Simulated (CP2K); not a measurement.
# CH4F2O3Si (SMILES OC(F)[Si](O)(O)F) at GFN2-xTB, part 2 of 2

CP2K 2026.2.

**3. The doublet cation at the same level**

qs.inp

```
&GLOBAL
  PROJECT_NAME qs
  RUN_TYPE ENERGY_FORCE
  PRINT_LEVEL MEDIUM
&END GLOBAL

&FORCE_EVAL
  METHOD QUICKSTEP
  &DFT
    CHARGE 1
    MULTIPLICITY 2
    SPIN_POLARIZED T
    ! Quickstep
    &QS
      METHOD XTB
      EPS_DEFAULT 1.0E-10
      &XTB
        GFN_TYPE TBLITE
        &TBLITE
          METHOD GFN2
        &END TBLITE
        CHECK_ATOMIC_CHARGES F
      &END XTB
    &END QS
    ! no periodic images
    &POISSON
      PERIODIC NONE
      POISSON_SOLVER ANALYTIC
    &END POISSON
    &SCF
      SCF_GUESS ATOMIC
      EPS_SCF 1.0E-07
      MAX_SCF 150
      ADDED_MOS 2
      &DIAGONALIZATION
        ALGORITHM STANDARD
      &END DIAGONALIZATION
      &MIXING
        METHOD DIRECT_P_MIXING
        ALPHA 0.4
      &END MIXING
      &SMEAR ON
        METHOD FERMI_DIRAC
        ELECTRONIC_TEMPERATURE [K] 300
      &END SMEAR
    &END SCF
    ! extra output
    &PRINT
      &MOMENTS
        PERIODIC F
        REFERENCE COM
        MAX_MOMENT 1
      &END MOMENTS
      &MO ON
        ENERGIES T
        OCCUPATION_NUMBERS T
        NDIGITS 6
        &EACH
          QS_SCF 0
        &END EACH
        ADD_LAST NUMERIC
      &END MO
      &HIRSHFELD OFF
      &END HIRSHFELD
    &END PRINT
  &END DFT
  ! structure
  &SUBSYS
    &CELL
      ABC [angstrom] 15.9 15.5 15.5
      PERIODIC NONE
    &END CELL
    &COORD
      O      6.868600     6.165550     8.665950
      C      7.668700     7.352150     8.702750
      F      6.844200     8.347750     9.180850
      Si     8.549600     7.942250     7.077450
      O      9.581000     9.155450     7.212750
      O      9.220900     6.720850     6.237050
      F      7.353800     8.478950     6.103450
      H      6.019300     6.565750     9.008950
      H      8.455500     7.175250     9.487950
      H      9.880700     9.516950     6.402650
      H      8.611700     5.983050     6.012050
    &END COORD
  &END SUBSYS
  &PRINT
    &FORCES ON
    &END FORCES
  &END PRINT
&END FORCE_EVAL
```

Command:

```console
OMP_NUM_THREADS=1 cp2k.psmp -i qs.inp -o qs.out
```

The program printed:

```text
CP2K| version string:                                       CP2K version 2026.2
 CP2K| Input file name                                                    qs.inp

 GLOBAL| Basis set file name                                           BASIS_SET
 GLOBAL| Potential file name                                           POTENTIAL
 GLOBAL| Coordinate file name                                      __STD_INPUT__
 GLOBAL| Method name                                                        CP2K
 GLOBAL| Project name                                                         qs
 GLOBAL| Run type                                                   ENERGY_FORCE
 GLOBAL| FFT library                                                       FFTW3
 GLOBAL| Diagonalization library                                       ScaLAPACK
 GLOBAL| Global print level                                               MEDIUM
 GLOBAL| Total number of message passing processes                             1
 GLOBAL| Number of threads for this process                                    1
 GLOBAL| CPU model name                                                  UNKNOWN

 CELL| Volume [angstrom^3]:                                          3819.975000
 CELL| Vector a [angstrom]:      15.900     0.000     0.000   |a| =    15.900000
 CELL| Vector b [angstrom]:       0.000    15.500     0.000   |b| =    15.500000
 CELL| Vector c [angstrom]:       0.000     0.000    15.500   |c| =    15.500000
 CELL| Angle (b,c), alpha [degree]:                                    90.000000
 CELL| Angle (a,c), beta  [degree]:                                    90.000000
 CELL| Angle (a,b), gamma [degree]:                                    90.000000
 CELL| Numerically orthorhombic:                                             YES
 CELL| Periodicity                                                          NONE

 GENERATE|  Preliminary Number of Bonds generated:                             0
 GENERATE|  Achieved consistency in connectivity generation.

                  #####   #####        #     #   #     #       #
                 #     # #     #      #    ##### #     #   # #####  ####
                 #     # #           #       #   ###   #       #   #    #
                 #     #  #####     #        #   #  #  #   #   #   ######
                 #   # #       #   #         #   #   # #   #   #   #
                 #    #  #     #  #          #   #  #  # # #   #    #   #
                  #### #  #####  #           #   ###   ##  #   #     ###

                                   GFN2-xTB
                                 Version 0.0

 xTB| Parameter file                                             xTB1_parameters
 xTB| Basis expansion STO-NG                                                   6
 xTB| Basis expansion STO-NG for Hydrogen                                      4
 xTB| Repulsive pair potential accuracy                               0.1000E-09
 xTB| Repulsive enhancement factor                                      0.000000
 xTB| Halogen interaction potential                                            T
 xTB| Halogen interaction potential cutoff radius                         20.000
 xTB| Nonbonded interactions                                                   F
 xTB| vdW potential type:                                              DFTD3(BJ)
 xTB| D3 Dispersion: Parameter                                         dftd3.dat
 xTB| Huckel constants ks kp kd                        1.850     2.250     2.000
 xTB| Huckel constants ksp k2sh                                  2.080     2.850
 xTB| Mataga-Nishimoto exponent                                            2.000
 xTB| Repulsion potential exponent                                         1.500
 xTB| Coordination number scaling kcn(s) kcn(p) kc     0.006    -0.003    -0.005
 xTB| Electronegativity scaling                                           -0.007
 xTB| Halogen potential scaling kxr kx2                          1.300     0.440
 xTB| SCC mixer:                                                       AUTO
 xTB| tblite accuracy:                                                 1.000E+00
 xTB| tblite SCC mixer damping:                                            0.400
 xTB| tblite SCC mixer iterations:                                           250
 xTB| tblite SCC mixer memory:                                               250
 xTB| tblite SCC mixer solver:                                         GVD
 xTB| tblite SCC mixer omega0:                                         1.000E-02
 xTB| tblite SCC mixer min weight:                                     1.000E+00
 xTB| tblite SCC mixer max weight:                                     1.000E+05
 xTB| tblite SCC mixer weight factor:                                  1.000E-02

 ATOMIC KIND INFORMATION

  1. Atomic kind: O                                     Number of atoms:       3

     Orbital Basis Set                                                 O _STO-4G

       Number of orbital shell sets:                                           2
       Number of orbital shells:                                               2
       Number of primitive Cartesian functions:                                8
       Number of Cartesian basis functions:                                    4
       Number of spherical basis functions:                                    4
       Norm type:                                                              3

     AE Potential information for                                         Oxygen
       Gaussian exponent of the core charge distribution:               3.753049
       Electronic configuration (s p d ...):                       2   4   0   0

[... 139 lines left out ...]
  Step     Update method      Time    Convergence         Total energy    Change
[... 24 lines left out ...]
  *** SCF run converged in    22 steps ***

  Core Hamiltonian energy:                                    -27.46132221714085
  Repulsive potential energy:                                   0.12066747596060
  Electrostatic energy:                                         0.17605270278893
  Self-consistent dispersion energy:                           -0.00574273408280
  Non-self consistent dispersion energy:                        0.00000957605151
  Correction for halogen bonding:                               0.00000000000000
  Electronic entropic energy:                                  -0.00005500327100
  Fermi energy:                                                -0.65890053857873

  Total energy:                                               -27.17312818127822
  Total energy (extrapolated to T->0):                        -27.17310067964272

 MULLIKEN POPULATION ANALYSIS

 # Atom  Element  Kind  Atomic population (alpha,beta)   Net charge  Spin moment
      1   O          1           3.285112     2.986172    -0.271284     0.298940
      5   O          1           3.183451     3.169818    -0.353269     0.013633
      6   O          1           3.219816     3.136486    -0.356302     0.083329
[... 7 lines of this table left out ...]
     11   H          5           0.304143     0.309062     0.386795    -0.004919
 # Total charge and spin        21.995474    21.004526     1.000000

 TB_DIPOLE| Dipole type                                             non-periodic
 TB_DIPOLE| Ref. Point [Bohr]      15.18930973      14.71397541      14.21289272
 TB_DIPOLE| Moment [a.u.]           0.27266735      -0.89114652       0.40932696
 TB_DIPOLE| Moment [Debye]          0.69305121      -2.26506831       1.04040526
 TB_DIPOLE| Derivative [a.u.]       0.00000000       0.00000000       0.00000000

 MO| ALPHA EIGENVALUES AND OCCUPATION NUMBERS
 MO|
 MO|  Index      Eigenvalue [a.u.]        Eigenvalue [eV]             Occupation
 MO|      1              -1.094085             -29.771568               1.000000
 MO|      2              -1.074877             -29.248879               1.000000
 MO|      3              -0.978249             -26.619497               1.000000
[... 33 lines of this table left out ...]
 MO|     37               0.678898              18.473754               0.000000
 MO| Sum:                                                              21.995474
 MO| E(Fermi):           -0.658901 a.u.        -17.929595 eV

 MO| BETA EIGENVALUES AND OCCUPATION NUMBERS
 MO|
 MO|  Index      Eigenvalue [a.u.]        Eigenvalue [eV]             Occupation
 MO|      1              -1.090023             -29.661047               1.000000
 MO|      2              -1.067525             -29.048834               1.000000
 MO|      3              -0.964571             -26.247308               1.000000
[... 19 lines of this table left out ...]
 MO|     23              -0.385466             -10.489060               0.000000
 MO| Sum:                                                              21.004526
 MO| E(Fermi):           -0.658901 a.u.        -17.929595 eV

 ENERGY| Total FORCE_EVAL ( QS ) energy [hartree]            -27.173128181278219

 FORCES| Atomic forces [hartree/bohr]
 FORCES|   Atom     x               y               z               |f|
 FORCES|      1  2.21575559E-02  7.15399768E-02  1.23797017E-03   7.49029915E-02
 FORCES|      2 -5.15711477E-02 -3.49826387E-02  4.90827755E-02   7.93251986E-02
 FORCES|      3  2.42773897E-02 -1.43981545E-02 -1.42093586E-02   3.16007021E-02
[... 8 lines of this table left out ...]
 FORCES| Sum     5.72458747E-16  3.20923843E-16  1.65666092E-16
 FORCES| Total atomic force                                       6.76865115E-16

 MEMORY| Estimated peak process memory [MiB]                                 140

 -------------------------------------------------------------------------------
 ----                             MULTIGRID INFO                            ----
 -------------------------------------------------------------------------------
 total grid count     :          1482              cutoff [a.u.]            1.00

 -------------------------------------------------------------------------------
 -                                                                             -
 -                                T I M I N G                                  -
 -                                                                             -
 -------------------------------------------------------------------------------
 SUBROUTINE                       CALLS  ASD         SELF TIME        TOTAL TIME
                                MAXIMUM       AVERAGE  MAXIMUM  AVERAGE  MAXIMUM
 CP2K                                 1  1.0    0.003    0.003    0.106    0.106
 qs_forces                            1  2.0    0.000    0.000    0.098    0.098
 qs_energies                          1  3.0    0.000    0.000    0.094    0.094
 scf_env_do_scf                       1  4.0    0.000    0.000    0.088    0.088
 scf_env_do_scf_inner_loop           22  5.0    0.010    0.010    0.088    0.088
 qs_scf_new_mos                      22  6.0    0.000    0.000    0.059    0.059
 cp_dbcsr_plus_fm_fm_t               48  7.9    0.000    0.000    0.031    0.031
 calculate_dm_sparse                 46  7.0    0.000    0.000    0.030    0.030
 dbcsr_multiply_generic              48  8.9    0.001    0.001    0.023    0.023
 rebuild_ks_matrix                   23  6.9    0.000    0.000    0.015    0.015
 build_tblite_ks_matrix              23  7.9    0.014    0.014    0.015    0.015
 qs_ks_update_qs_env                 22  6.0    0.000    0.000    0.015    0.015
 eigensolver                         45  7.0    0.002    0.002    0.012    0.012
 copy_dbcsr_to_fm                    88  7.5    0.001    0.001    0.012    0.012
 make_m2s                            96  9.9    0.001    0.001    0.012    0.012
 -------------------------------------------------------------------------------

 -------------------------------------------------------------------------------
```

Wall time 0.34 s (1 thread of Arm Neoverse V1, shared host).

**4. Summary of results**

What follows sums up all 2 parts.

Level: GFN2-xTB.

| quantity | value |
| --- | --- |
| singlet CH4F2O3Si: total energy | -27.70777 Eh |
| singlet CH4F2O3Si: dipole moment (from atomic charges alone) | 2.10 D |
| singlet CH4F2O3Si: HOMO energy | -11.28 eV |
| singlet CH4F2O3Si: LUMO energy | -4.64 eV |
| singlet CH4F2O3Si: HOMO–LUMO gap | 6.63 eV |
| singlet CH4F2O3Si: largest force on an atom | 2.034 eV/Å |
| doublet cation: total energy | -27.17313 Eh |
| doublet cation: HOMO energy (highest over α and β) | -18.07 eV |
| doublet cation: LUMO energy (lowest over α and β) | -17.79 eV |
| doublet cation: largest force on an atom | 4.079 eV/Å |
| vertical ionisation energy (to the doublet cation) | 14.548 eV |

The vertical ionisation energy comes to 14.55 eV (335 kcal/mol). The largest force (singlet CH4F2O3Si) is 2.03 eV/Å: the shape isn't a stationary point for this species at this level. No empirical shift is applied, and without it xTB methods put this difference several eV too high. The dipole (singlet CH4F2O3Si) comes from point charges on the atoms alone, without atomic dipoles, so it is partial.
